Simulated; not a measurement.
# CaIr2: what a guessed cell relaxes into, part 2 of 2

Aim: relax a trial structure of CaIr2 and see where it ends.

DFT PBE, scalar-relativistic, plane waves, PAW. Earlier steps stand in the parts before.

## 4. Spin check on a coarse mesh

Contents of input.yaml:

```yaml
crystal:
  lattice:
    - [4.2064053511, 0.0, 0.0]
    - [-2.1032026756, 3.6428538927, 0.0]
    - [0.0, 0.0, 4.3381835807]
  atoms:
    - { symbol: Ca, position: [0.0, 0.0, 0.0] }
    - { symbol: Ir, position: [0.3333333333, 0.6666666667, 0.5], spin: 1.0 }
    - { symbol: Ir, position: [0.6666666667, 0.3333333333, 0.5], spin: 1.0 }
basis:
  ecutwfc: 420
kpoints:
  mp_grid: { grid: [6, 6, 4] }
hamiltonian:
  xc: pbe
scf:
  occupations: { method: gaussian, width: 0.1 }
  lower_state_search: "off"
output:
  forces: true
  stress: true
  eigenvalues: true
  populations: true
magnetization:
  spin_polarized: true
```

Run with:

```bash
dft run input.yaml --threads 1 --pin off --max-ram 2560MiB --backend cpu --events-out ev --progress --plain --runs-dir out
```

The program printed, cut to the lines that bear on the results:

```text
[...]
SCF converged after 19 iterations
Magnetization: 0.1701 μB (22.0851 up, 21.9149 down)
Absolute magnetization: 0.1730 μB (∫|ρ↑−ρ↓|, with the PAW one-centre terms)
Spin contamination: 0.0002 ħ² per cell (⟨S²⟩ above its minimum at these occupations)
Per-site moments (μB) at R_I (Å): [(0.0026657199063701478, 1.3431868967415754), (0.06643083934445675, 1.0017848204880175), (0.06643083934445672, 1.0017848204880175)]
Free energy (F): -25687.881467 eV
[...]
E sigma→0 (E₀):  -25687.866256 eV
Entropy (-TS):   -0.030421 eV (-10.140 meV/atom)
Fermi energy:    13.063722 eV
[...]
--- Forces (eV/Å), atoms counted from 1 ---
  atom   1  Ca    -0.00000000     0.00000000     0.00000000
  atom   2  Ir    -0.00000000    -0.00000000     0.00000000
  atom   3  Ir     0.00000000     0.00000000     0.00000000
[...]
--- Stress (GPa, compression-positive) ---
       -0.047236       0.000000       0.000000
        0.000000      -0.047236       0.000000
        0.000000       0.000000       0.009857
  P = ⅓ Tr σ = -0.0282 GPa (-0.282 kbar)
--- Band table (eV; the first three rows and the last of 42) ---
[...]
--- Löwdin populations: 3 sites ---
  site symbol       q [e]    m [muB]
     0     Ca      8.7481    -0.0003
     1     Ir     17.2969     0.0842
     2     Ir     17.2969     0.0842
  spilling = 0.014957 (of n_electrons = 44.000000)
```

Run time: 8.9 s. Hardware: 1 thread of Arm Neoverse V2, shared host; peak memory 0.34 GiB.

Per atom:

```
atom  moment in the atom's sphere (μB)  Löwdin electrons
 Ca1                              0.00              8.75
 Ir2                              0.07             17.30
 Ir3                              0.07             17.30
```

The Löwdin counts miss 0.66 of the 44 electrons, which the atomic orbitals do not span, so they are no charges.

The same cell is solved with trial moments on Ir. The largest site moment that stays is 0.07 μB and the cell's total 0.17 μB. The workflow keeps spin only above 0.25 μB on a site, so the next run goes without spin.

## 5. Final relaxation

The end of the coarse run is made exact in the group found at a tolerance of 0.06 Å and reduced to its primitive cell.

Contents of input.yaml:

```yaml
crystal:
  lattice:
    - [4.2064053511, 0.0, 0.0]
    - [-2.1032026756, 3.6428538927, 0.0]
    - [0.0, 0.0, 4.3381835807]
  atoms:
    - { symbol: Ca, position: [0.0, 0.0, 0.0] }
    - { symbol: Ir, position: [0.3333333333, 0.6666666667, 0.5] }
    - { symbol: Ir, position: [0.6666666667, 0.3333333333, 0.5] }
basis:
  ecutwfc: 420
kpoints:
  mp_grid: { grid: [12, 12, 10] }
hamiltonian:
  xc: pbe
scf:
  occupations: { method: gaussian, width: 0.1 }
output:
  forces: true
  stress: true
  eigenvalues: true
relax:
  adjacent_minimum: "off"
  f_tol: 0.01
  max_steps: 80
  cell: { stress_tol: 0.05 }
```

Run with:

```bash
dft run input.yaml --threads 1 --pin off --max-ram 2560MiB --backend cpu --events-out ev --progress --plain --runs-dir out
```

The program printed, cut to the lines that bear on the results:

```text
Warning: RAYON_NUM_THREADS=1 ignored (pool sized by the plan → 1); use --threads N
[...]
[... 4 set-up lines as earlier in the session ...]
[...]
Crystal: 3 atoms, lattice volume = 66.475 Å³
Basis set: ecut = 420 eV, 1269 PW (Γ), exchange–correlation on 60×60×60 points (8 copies of the dense FFT grid, shifted against one another)
Bands: 27, of which v1, the nominal top of the filled ones, is band 22 counted from 1 (21 counted from 0)
[... 1 set-up line as earlier in the session ...]
Space group: P6/mmm (ITA 191), of the structure as read, at distance tolerance 4.1e-5 Å
k-points: 114 of 1440
[...]
SCF iter   1: F=—  HF=-25687.934022 eV  |F-HF|=—  |Δ(HF+E_count)|=         —  Δρ=7.47e-3  dr2=3.41e-2  ethr=1.77e-3  ⟨swp⟩=6.0  Hψ=13381  notcnv=0
[...]
  atom   3  Ir     0.00000000    -0.00000000     0.00000000
[...]
--- Stress (GPa, compression-positive) ---
       -0.021013      -0.000000      -0.000000
       -0.000000      -0.021013       0.000000
       -0.000000       0.000000      -0.022913
  P = ⅓ Tr σ = -0.0216 GPa (-0.216 kbar)
--- Band table (eV; the first three rows and the last of 114) ---
[... band rows left out ...]
[...]
--- Relaxed structure (3 steps of the walk, 3 accepted, 1 SCFs on fresh bases) ---
  F+E_penalty+E_count = -25687.92513878 eV   max|allowed force component| = 3.084e-17 eV/Å   (the final SCF, on the basis selected at the relaxed cell)
  cell:  # Å, volume = 66.5263 Å³
    - [4.201964491034425, 2.8837089063132202e-11, 0.0]
    - [-2.100982245542186, 3.6390079950215424, 0.0]
    - [0.0, 0.0, 4.350685763907451]
  atoms:
    - { symbol: Ca, position: [-3.277934777945581e-35, -1.468575341917162e-35, 0.0] }
    - { symbol: Ir, position: [0.33333333333333326, 0.6666666666666665, 0.4999999999999999] }
    - { symbol: Ir, position: [0.6666666666666665, 0.3333333333333332, 0.4999999999999999] }
```

Wall time 38 s (1 thread of Arm Neoverse V2, shared host); peak memory 0.44 GiB.

Step by step:

| step | energy from step 1 (eV/cell) | largest force component (eV/Å) | pressure (GPa) | volume (Å³) |
| --- | --- | --- | --- | --- |
| 1 | 0.0000 | 0.0000 | -0.19 | 66.48 |
| 2 | -0.0002 | 0.0000 | 0.20 | 66.44 |
| 3 | -0.0003 | 0.0000 | -0.02 | 66.53 |
| 4 | -0.0003 | 0.0000 | -0.02 | 66.53 |

Step 1 is the start. Step 4 repeats the geometry before it on a plane-wave basis chosen anew for that cell, so its energy need not be comparable with the rows above.

|  | before | after | change |
| --- | --- | --- | --- |
| a (Å) | 4.206 | 4.202 | -0.1 % |
| b (Å) | 4.206 | 4.202 | -0.1 % |
| c (Å) | 4.338 | 4.351 | +0.3 % |
| volume (Å³/atom) | 22.16 | 22.18 | +0.1 % |
| shortest distance (Å) | 2.429 | 2.426 | -0.1 % |
| space group (0.01 Å) | P6/mmm | P6/mmm | same |

The run keeps the 24 symmetry operations of the start, so it could not have lowered the symmetry.

## 6. Summary of results

The summary covers parts 1 to 2. Changes of volume or cell count from the first structure of part 1.

| quantity | value |
| --- | --- |
| symmetry at the end (tolerance 0.05 Å) | space group P6/mmm (No. 191) |
| conventional cell | a = 4.202 Å, b = 4.202 Å, c = 4.351 Å, α = 90.00°, β = 90.00°, γ = 120.00° |
| volume | 22.18 Å³/atom |
| energy over the elements | -0.14 eV/atom |
| gap on the mesh | none (metal) |

The space group P6/mmm (No. 191) is kept, and the volume per atom grows by 46.4 % from the first guess. A negative formation energy is needed for stability but isn't enough; other structures and compounds were not set against it here. No finished test with a distortion of lower symmetry is shown, so the end may be a saddle point. The runs treat Ir without spin-orbit coupling. Other magnetic orders were not searched.
